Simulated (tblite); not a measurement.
**CH5AlSSi (SMILES [AlH2][C]([SiH3])=S): GFN1-xTB**

What is the vertical singlet–triplet gap of CH5AlSSi at GFN1-xTB? 

Program for the calculation: tblite 0.8.0.

30 further runs of the same task are left out: 30 set aside as unsound or not needed.

**1. Starting point**

CH5AlSSi: 9 atoms, total charge 0, spin state singlet. As SMILES, `[AlH2][C]([SiH3])=S`. The shape comes from GFN2-xTB, which is rough for such elements, and wasn't checked as a minimum.

Bond lengths: Al1–C2 2.016 Å, C2–Si3 1.900 Å, Al1–S4 2.337 Å, C2–S4 1.686 Å, Al1–H5 1.538 Å, Al1–H6 1.538 Å, Si3–H7 1.459 Å, Si3–H8 1.464 Å, Si3–H9 1.464 Å. Some angles: Al1–C2–Si3 164.6°, Al1–C2–S4 77.7°, Si3–C2–S4 117.6°, C2–Al1–S4 44.8°, Al1–S4–C2 57.4°, C2–Al1–H5 118.9°, C2–Al1–H6 119.3°, S4–Al1–H5 112.7°, S4–Al1–H6 112.5°, C2–Si3–H7 111.1°.

**2. Energy and forces at GFN1-xTB**

geom.xyz

```xyz
9
start geometry
Al    -1.044510     1.436790    -1.096830
C      0.051420     0.079520    -0.087090
Si     0.635110    -1.300580     1.080430
S      1.200150     0.786040    -1.098830
H     -1.792180     0.992160    -2.365750
H     -1.251140     2.836160    -0.492390
H      2.054220    -1.583510     0.890980
H     -0.204150    -2.452430     0.744860
H      0.351090    -0.794140     2.424620
```

run.py

```python
import json
import numpy as np
from tblite.interface import Calculator
from tblite.interface import symbols_to_numbers

symbols = list(map(str, np.loadtxt("geom.xyz", skiprows=2, usecols=0, dtype=str, ndmin=1)))
numbers = np.array(symbols_to_numbers(symbols))
positions = np.loadtxt("geom.xyz", skiprows=2, usecols=(1, 2, 3), ndmin=2) / 0.529177210903

tb = Calculator("GFN1-xTB", numbers, positions, charge=0, uhf=0)
tb.set("verbosity", 0)
tb.set("accuracy", 0.1)
tb.add("spin-polarization", 1.0)
sp = tb.singlepoint()

print(f"E(total): {sp.get('energy') * 2625.4996:.8f} kJ/mol")
eps = np.atleast_2d(sp.get("orbital-energies")) * 27.211386
occ = np.atleast_2d(sp.get("orbital-occupations"))
filled = occ.sum(axis=0) if eps.shape[0] == 1 else occ[0]
homo = np.nonzero(filled > 0.5)[0].max()
print(f"HOMO {eps[0, homo]:.4f} eV")
if homo + 1 < eps.shape[1]:
    print(f"LUMO {eps[0, homo + 1]:.4f} eV, gap {eps[0, homo + 1] - eps[0, homo]:.4f} eV")
mu = sp.get("dipole") * 2.541746
print(f"dipole: {np.linalg.norm(mu):.4f} D, components " + " ".join(f"{c:.4f}" for c in mu))
q = sp.get("charges")
g = sp.get("gradient")
print("atom     charge      dE/dx        dE/dy        dE/dz   (Eh/bohr)")
for i, s in enumerate(symbols):
    print(f"{s:<2}{i + 1:<3} {q[i]:9.4f} {g[i, 0]:12.7f} {g[i, 1]:12.7f} {g[i, 2]:12.7f}")
print(f"gradient norm {np.linalg.norm(g):.6f} Eh/bohr")
out = {k: np.asarray(sp.get(k)).tolist() for k in ("energy", "gradient", "charges", "dipole", "orbital-energies", "orbital-occupations")}
out.update(symbols=symbols, positions=(positions * 0.529177210903).tolist())
json.dump(out, open("results.json", "w"))
```

Started as:

```bash
$ python run.py
```

Output:

```text
E(total): -30433.43736620 kJ/mol
HOMO -10.3860 eV
LUMO -9.3856 eV, gap 1.0004 eV
dipole: 1.1380 D, components 0.0866 -0.8230 0.7812
atom     charge      dE/dx        dE/dy        dE/dz   (Eh/bohr)
Al1      0.3085   -0.0026249    0.0005464    0.0001912
C 2     -0.0602    0.0102647    0.0089724   -0.0116949
Si3      0.2408    0.0042535   -0.0126005    0.0108415
S 4     -0.0656   -0.0063361   -0.0058065    0.0076717
H 5     -0.1196   -0.0027643    0.0016794   -0.0029201
H 6     -0.1193   -0.0021477    0.0037532   -0.0010108
H 7     -0.0621    0.0029455    0.0007316   -0.0017501
H 8     -0.0615   -0.0026945   -0.0012268   -0.0033436
H 9     -0.0611   -0.0008962    0.0039508    0.0020152
gradient norm 0.029127 Eh/bohr
```

Run time: 0.35 s. Hardware: 1 thread of Intel Xeon at 2.50GHz (Skylake/Cascade Lake), shared host.

**3. The triplet, same level**

input.xyz

```xyz
9
start geometry
Al    -1.044510     1.436790    -1.096830
C      0.051420     0.079520    -0.087090
Si     0.635110    -1.300580     1.080430
S      1.200150     0.786040    -1.098830
H     -1.792180     0.992160    -2.365750
H     -1.251140     2.836160    -0.492390
H      2.054220    -1.583510     0.890980
H     -0.204150    -2.452430     0.744860
H      0.351090    -0.794140     2.424620
```

script.py

```python
import json
import numpy as np
from tblite.interface import Calculator
from tblite.interface import symbols_to_numbers

symbols = list(map(str, np.loadtxt("input.xyz", skiprows=2, usecols=0, dtype=str, ndmin=1)))
numbers = np.array(symbols_to_numbers(symbols))
positions = np.loadtxt("input.xyz", skiprows=2, usecols=(1, 2, 3), ndmin=2) / 0.5291772

calculator = Calculator("GFN1-xTB", numbers, positions, charge=0, uhf=2)
calculator.set("accuracy", 0.1)
calculator.add("spin-polarization", 1.0)
res = calculator.singlepoint()

print(f"Total energy: {res.get('energy') * 2625.4996:.8f} kJ/mol")
eps = np.atleast_2d(res.get("orbital-energies")) * 27.211386
occ = np.atleast_2d(res.get("orbital-occupations"))
filled = occ.sum(axis=0) if eps.shape[0] == 1 else occ[0]
homo = np.nonzero(filled > 0.5)[0].max()
print(f"HOMO {eps[0, homo]:.4f} eV")
if homo + 1 < eps.shape[1]:
    print(f"LUMO {eps[0, homo + 1]:.4f} eV, gap {eps[0, homo + 1] - eps[0, homo]:.4f} eV")
mu = res.get("dipole") * 2.541746
print(f"|mu|: {np.linalg.norm(mu):.4f} D, components " + " ".join(f"{c:.4f}" for c in mu))
q = res.get("charges")
g = res.get("gradient")
print("atom     charge      dE/dx        dE/dy        dE/dz   (Eh/bohr)")
for i, s in enumerate(symbols):
    print(f"{s:<2}{i + 1:<3} {q[i]:9.4f} {g[i, 0]:12.7f} {g[i, 1]:12.7f} {g[i, 2]:12.7f}")
print(f"gradient norm {np.linalg.norm(g):.6f} Eh/bohr")
out = {k: np.asarray(res.get(k)).tolist() for k in ("energy", "gradient", "charges", "dipole", "orbital-energies", "orbital-occupations")}
out.update(symbols=symbols, positions=(positions * 0.529177210903).tolist())
json.dump(out, open("results.json", "w"))
```

Started as:

```bash
$ python script.py
```

Output:

```text
------------------------------------------------------------
  cycle        total energy    energy error   density error
------------------------------------------------------------
      1     -11.54761944375  -1.1619389E+01   3.3529452E-01
      2     -11.56207104974  -1.4451606E-02   2.0352884E-01
      3     -11.53494189645   2.7129153E-02   1.0331679E-01
      4     -11.56801447225  -3.3072576E-02   2.2185572E-02
      5     -11.56835564357  -3.4117132E-04   1.1264583E-02
      6     -11.56848841924  -1.3277567E-04   7.3006073E-03
      7     -11.56852793624  -3.9516997E-05   2.5951150E-03
      8     -11.56853659158  -8.6553403E-06   5.3491618E-04
      9     -11.56853685485  -2.6327865E-07   2.7017783E-04
     10     -11.56853699518  -1.4032268E-07   1.3420945E-04
     11     -11.56853705071  -5.5531155E-08   1.2746506E-05
     12     -11.56853705034   3.7043257E-10   1.4630818E-05
     13     -11.56853705096  -6.2392758E-10   2.1873607E-06
     14     -11.56853705097  -8.0717655E-12   4.5574545E-07
------------------------------------------------------------

 total:                                   0.044 sec
Total energy: -30373.18939991 kJ/mol
HOMO -9.5668 eV
LUMO -5.8656 eV, gap 3.7012 eV
|mu|: 0.8762 D, components -0.4949 -0.4414 0.5726
atom     charge      dE/dx        dE/dy        dE/dz   (Eh/bohr)
Al1      0.3523   -0.0038406   -0.0079456    0.0089658
C 2     -0.1044   -0.0011661    0.0301596   -0.0285412
Si3      0.2556    0.0153584   -0.0181383    0.0129295
S 4     -0.0741   -0.0075943   -0.0156393    0.0172212
H 5     -0.1167   -0.0010468    0.0023095   -0.0041458
H 6     -0.1166   -0.0004251    0.0044157   -0.0020810
H 7     -0.0601    0.0046332   -0.0009355   -0.0005793
H 8     -0.0682   -0.0037181    0.0004909   -0.0043123
H 9     -0.0679   -0.0022004    0.0052830    0.0005431
gradient norm 0.057885 Eh/bohr
```

Wall time 0.45 s (1 thread of Intel Xeon at 2.50GHz (Skylake/Cascade Lake), shared host).

**4. Summary of results**

At GFN1-xTB:

| quantity | value |
| --- | --- |
| singlet: total energy | -11.59148 Eh |
| singlet: dipole moment | 1.14 D |
| singlet: HOMO energy | -10.39 eV |
| singlet: LUMO energy | -9.39 eV |
| singlet: HOMO–LUMO gap | 1.00 eV |
| singlet: largest force on an atom | 0.924 eV/Å |
| triplet: total energy | -11.56854 Eh |
| triplet: dipole moment | 0.88 D |
| triplet: HOMO energy (as the program lists it) | -9.57 eV |
| triplet: LUMO energy (as the program lists it) | -5.87 eV |
| triplet: largest force on an atom | 2.136 eV/Å |
| vertical energy of the triplet above the singlet | 0.624 eV |

At this shape the triplet lies 0.62 eV (14.4 kcal/mol) above the singlet. The largest force (singlet) is 0.92 eV/Å: the shape isn't a stationary point for this species at this level. Mulliken charges (triplet) run from -0.12 on H5 to +0.35 on Al1.
